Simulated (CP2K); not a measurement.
# C2F6 (hexafluoroethane): PBE/TZV2P-MOLOPT-PBE-GTH (core potential)

Aim: the energy change on altering one bond length of C2F6 (hexafluoroethane) at PBE/TZV2P-MOLOPT-PBE-GTH (core potential), from 2 runs. 

Program for the calculation: CP2K 2026.2.

2 further runs of the same task are left out: 2 that didn't finish.

**1. The system as given**

The species is C2F6 (8 atoms), meant as a singlet with charge 0. As SMILES, `FC(F)(F)C(F)(F)F`. The coordinates come from a PBE0-D4/def2-TZVP relaxation.

Bond lengths: F1–C2 1.325 Å, C2–F3 1.325 Å, C2–F4 1.325 Å, C2–C5 1.549 Å, C5–F6 1.325 Å, C5–F7 1.325 Å, C5–F8 1.325 Å. Some angles: F1–C2–F3 109.1°, F1–C2–F4 109.1°, F1–C2–C5 109.8°, F3–C2–F4 109.1°, F3–C2–C5 109.8°, F4–C2–C5 109.8°, C2–C5–F6 109.8°, C2–C5–F7 109.8°, C2–C5–F8 109.8°, F6–C5–F7 109.1°.

**2. A single-point energy at PBE/TZV2P-MOLOPT-PBE-GTH (core potential)**

molecule.xyz

```xyz
8

F      1.065570    -0.767260     1.152000
C      0.662650    -0.397300    -0.054910
F      1.596070     0.361280    -0.610920
F      0.478560    -1.476610    -0.801220
C     -0.662670     0.397270     0.054890
F     -0.477000     1.479670     0.796360
F     -1.068680     0.762200    -1.152500
F     -1.594500    -0.359250     0.616310
```

job.inp

```
&GLOBAL
 PROJECT job
 RUN_TYPE ENERGY
 PRINT_LEVEL MEDIUM
&END GLOBAL

&FORCE_EVAL
 METHOD QS
 &DFT
  BASIS_SET_FILE_NAME BASIS_MOLOPT_UZH
  POTENTIAL_FILE_NAME POTENTIAL_UZH
  &QS
   METHOD GPW
   EPS_DEFAULT 1.0E-10
  &END QS
  &MGRID
   CUTOFF 400
   REL_CUTOFF 50
   NGRIDS 4
  &END MGRID
  &POISSON
   PERIODIC NONE
   POISSON_SOLVER MULTIPOLE
  &END POISSON
  &SCF
   SCF_GUESS ATOMIC
   EPS_SCF 1.0E-06
   MAX_SCF 100
   ADDED_MOS 3
   &DIAGONALIZATION
    ALGORITHM STANDARD
   &END DIAGONALIZATION
   &MIXING
    METHOD BROYDEN_MIXING
    ALPHA 0.3
    NBUFFER 8
   &END MIXING
  &END SCF
  ! functional
  &XC
   &XC_FUNCTIONAL PBE
   &END XC_FUNCTIONAL
  &END XC
  ! extra output
  &PRINT
   &MOMENTS
    PERIODIC F
    REFERENCE COM
    MAX_MOMENT 1
   &END MOMENTS
   &MO ON
    ENERGIES T
    OCCUPATION_NUMBERS T
    NDIGITS 6
    &EACH
     QS_SCF 0
    &END EACH
    ADD_LAST NUMERIC
   &END MO
   &HIRSHFELD OFF
   &END HIRSHFELD
  &END PRINT
 &END DFT
 ! atoms, cell and kinds
 &SUBSYS
  ! vacuum box
  &CELL
   ABC 10.2 10 9.3
   PERIODIC NONE
  &END CELL
  &TOPOLOGY
   COORD_FILE_NAME molecule.xyz
   COORD_FILE_FORMAT XYZ
   &CENTER_COORDINATES
   &END CENTER_COORDINATES
  &END TOPOLOGY
  &KIND F
   BASIS_SET TZV2P-MOLOPT-PBE-GTH-q7
   POTENTIAL GTH-PBE-q7
  &END KIND
  &KIND C
   BASIS_SET TZV2P-MOLOPT-PBE-GTH-q4
   POTENTIAL GTH-PBE-q4
  &END KIND
 &END SUBSYS
&END FORCE_EVAL
```

Started as:

```sh
OMP_NUM_THREADS=1 cp2k.psmp -i job.inp > job.out 2>&1
```

Log:

```text
CP2K| version string:                                       CP2K version 2026.2
[...]
 GLOBAL| Method name                                                        CP2K
[...]
 GLOBAL| Run type                                                         ENERGY
[...]
 DFT| Spin restricted Kohn-Sham (RKS) calculation                            RKS
 DFT| Multiplicity                                                             1
[...]
 DFT| Charge                                                                   0
[...]
 FUNCTIONAL| PBE:
 QS| Method:                                                                 GPW
[...]
 QS| Density cutoff [a.u.]:                                                200.0
[...]
 QS| Relative density cutoff [a.u.]:                                        25.0
[...]
                             - Atoms:                                          8
[...]
                             - Spherical basis functions:                    232
[...]
 Number of electrons:                                                         50
[...]
     1 NoMix/Diag. 0.30E+00    2.1     0.77826263      -157.2882448490 -1.57E+02
[...]
    16 Broy./Diag. 0.30E+00    3.2     0.00000076      -156.8408173718 -4.79E-06
  *** SCF run converged in    16 steps ***
[...]
  Overlap energy of the core charge distribution:               0.00000003366935
  Self energy of the core charge distribution:               -412.78310876695195
  Core Hamiltonian energy:                                    117.27172597591876
  Hartree energy:                                             170.17369182410314
  Exchange-correlation energy:                                -31.50312643849248
  Total energy:                                              -156.84081737175322
[...]
                     Mulliken Population Analysis
 #  Atom  Element  Kind  Atomic population                           Net charge
       1     F        1          7.264096                             -0.264096
       2     C        2          3.208039                              0.791961
       3     F        1          7.263995                             -0.263995
       4     F        1          7.263894                             -0.263894
       5     C        2          3.207980                              0.792020
       6     F        1          7.263887                             -0.263887
       7     F        1          7.264150                             -0.264150
       8     F        1          7.263959                             -0.263959
 # Total charge                             50.000000                  0.000000
[...]
  Dipole moment [Debye]
    X= -0.8920867E-04 Y= -0.2141697E-03 Z= -0.1733115E-03  Total=      0.0002896
 ENERGY| Total FORCE_EVAL ( QS ) energy [hartree]           -156.840817371753218
[...]
```

Wall time 45 s (1 thread of Intel Xeon at 2.70GHz, shared host); peak memory 1.4 GiB.

**3. The distorted shape at the same level**

mol.inp

```
&GLOBAL
    PROJECT_NAME mol
    RUN_TYPE ENERGY
    PRINT_LEVEL MEDIUM
&END

&FORCE_EVAL
    METHOD QS
    &DFT
        BASIS_SET_FILE_NAME BASIS_MOLOPT_UZH
        POTENTIAL_FILE_NAME POTENTIAL_UZH
        CHARGE 0
        MULTIPLICITY 1
        &QS
            METHOD GPW
            EPS_DEFAULT 1.0E-10
        &END
        &MGRID
            CUTOFF 400
            REL_CUTOFF 50
            NGRIDS 4
        &END
        &POISSON
            PERIODIC NONE
            POISSON_SOLVER MULTIPOLE
        &END
        &SCF
            SCF_GUESS ATOMIC
            EPS_SCF 1.0E-06
            MAX_SCF 150
            ADDED_MOS 5
            &DIAGONALIZATION
                ALGORITHM STANDARD
            &END
            &MIXING
                METHOD BROYDEN_MIXING
                ALPHA 0.4
                NBUFFER 8
            &END
        &END
        &XC
            &XC_FUNCTIONAL PBE
            &END
        &END
        &PRINT
            &MOMENTS
                PERIODIC F
                REFERENCE COM
                MAX_MOMENT 1
            &END
            &MO ON
                ENERGIES T
                OCCUPATION_NUMBERS T
                NDIGITS 6
                &EACH
                    QS_SCF 0
                &END
                ADD_LAST NUMERIC
            &END
            &HIRSHFELD OFF
            &END
        &END
    &END
    &SUBSYS
        &CELL
            ABC [angstrom] 10.2 10.5 9.3
            PERIODIC NONE
        &END
        &COORD
            F      6.164785     4.751043     5.813192
            C      5.761865     5.121003     4.606282
            F      6.695285     5.879583     4.050272
            F      5.485728     3.502027     3.486809
            C      4.436545     5.915573     4.716082
            F      4.622215     6.997973     5.457552
            F      4.030535     6.280503     3.508692
            F      3.504715     5.159053     5.277502
        &END
        &KIND F
            BASIS_SET TZV2P-MOLOPT-PBE-GTH-q7
            POTENTIAL GTH-PBE-q7
        &END
        &KIND C
            BASIS_SET TZV2P-MOLOPT-PBE-GTH-q4
            POTENTIAL GTH-PBE-q4
        &END
    &END
&END
```

Started as:

```sh
OMP_NUM_THREADS=1 cp2k.psmp -i mol.inp -o mol.out
```

Log:

```text
CP2K| version string:                                       CP2K version 2026.2
[...]
 GLOBAL| Method name                                                        CP2K
[...]
 GLOBAL| Run type                                                         ENERGY
[...]
 DFT| Spin restricted Kohn-Sham (RKS) calculation                            RKS
 DFT| Multiplicity                                                             1
[...]
 DFT| Charge                                                                   0
[...]
 FUNCTIONAL| PBE:
 QS| Method:                                                                 GPW
[...]
 QS| Density cutoff [a.u.]:                                                200.0
[...]
 QS| Relative density cutoff [a.u.]:                                        25.0
[...]
                             - Atoms:                                          8
[...]
                             - Spherical basis functions:                    232
[...]
 Number of electrons:                                                         50
[...]
     1 NoMix/Diag. 0.40E+00    2.3     0.80679137      -157.0328851902 -1.57E+02
[...]
    20 Broy./Diag. 0.40E+00    3.5     0.00000061      -156.7567439664 -7.46E-07
  *** SCF run converged in    20 steps ***
[...]
  Overlap energy of the core charge distribution:               0.00000002893836
  Self energy of the core charge distribution:               -412.78310876695195
  Core Hamiltonian energy:                                    116.51559202341166
  Hartree energy:                                             170.78654624810991
  Exchange-correlation energy:                                -31.27577349992716
  Total energy:                                              -156.75674396641918
[...]
                     Mulliken Population Analysis
 #  Atom  Element  Kind  Atomic population                           Net charge
       1     F        1          7.200870                             -0.200870
       2     C        2          3.297855                              0.702145
       3     F        1          7.200706                             -0.200706
       4     F        1          7.380303                             -0.380303
       5     C        2          3.157213                              0.842787
       6     F        1          7.261053                             -0.261053
       7     F        1          7.251085                             -0.251085
       8     F        1          7.250916                             -0.250916
 # Total charge                             50.000000                  0.000000
[...]
  Dipole moment [Debye]
    X=  0.3834363E+00 Y=  0.2249724E+01 Z=  0.1556287E+01  Total=      2.7623018
 ENERGY| Total FORCE_EVAL ( QS ) energy [hartree]           -156.756743966419180
[...]
```

Run time: 72 s. Hardware: 1 thread of Intel Xeon at 2.70GHz, shared host; peak memory 1.4 GiB.

**4. Results**

Level: PBE/TZV2P-MOLOPT-PBE-GTH (core potential).

```
                                                         quantity          value
                                        first shape: total energy  -156.84082 Eh
                                       first shape: dipole moment         0.00 D
                                         first shape: HOMO energy       -9.45 eV
                                         first shape: LUMO energy        0.81 eV
                                       first shape: HOMO–LUMO gap       10.26 eV
                                    distorted shape: total energy  -156.75674 Eh
                                   distorted shape: dipole moment         2.76 D
                                     distorted shape: HOMO energy       -8.39 eV
                                     distorted shape: LUMO energy       -5.05 eV
                                   distorted shape: HOMO–LUMO gap        3.35 eV
energy change with the C2–F4 bond stretched from 1.325 to 1.988 Å       2.288 eV
```

In words: One bond (distorted shape) is far stretched, which a spin-restricted single reference describes badly; a broken-symmetry solution may lie lower. With the C2–F4 bond stretched from 1.325 to 1.988 Å the energy rises by 2.29 eV (221 kJ/mol). The first shape isn't relaxed at this level, so the change isn't measured from a minimum. A restricted reference can't describe the breaking bond well at this length.
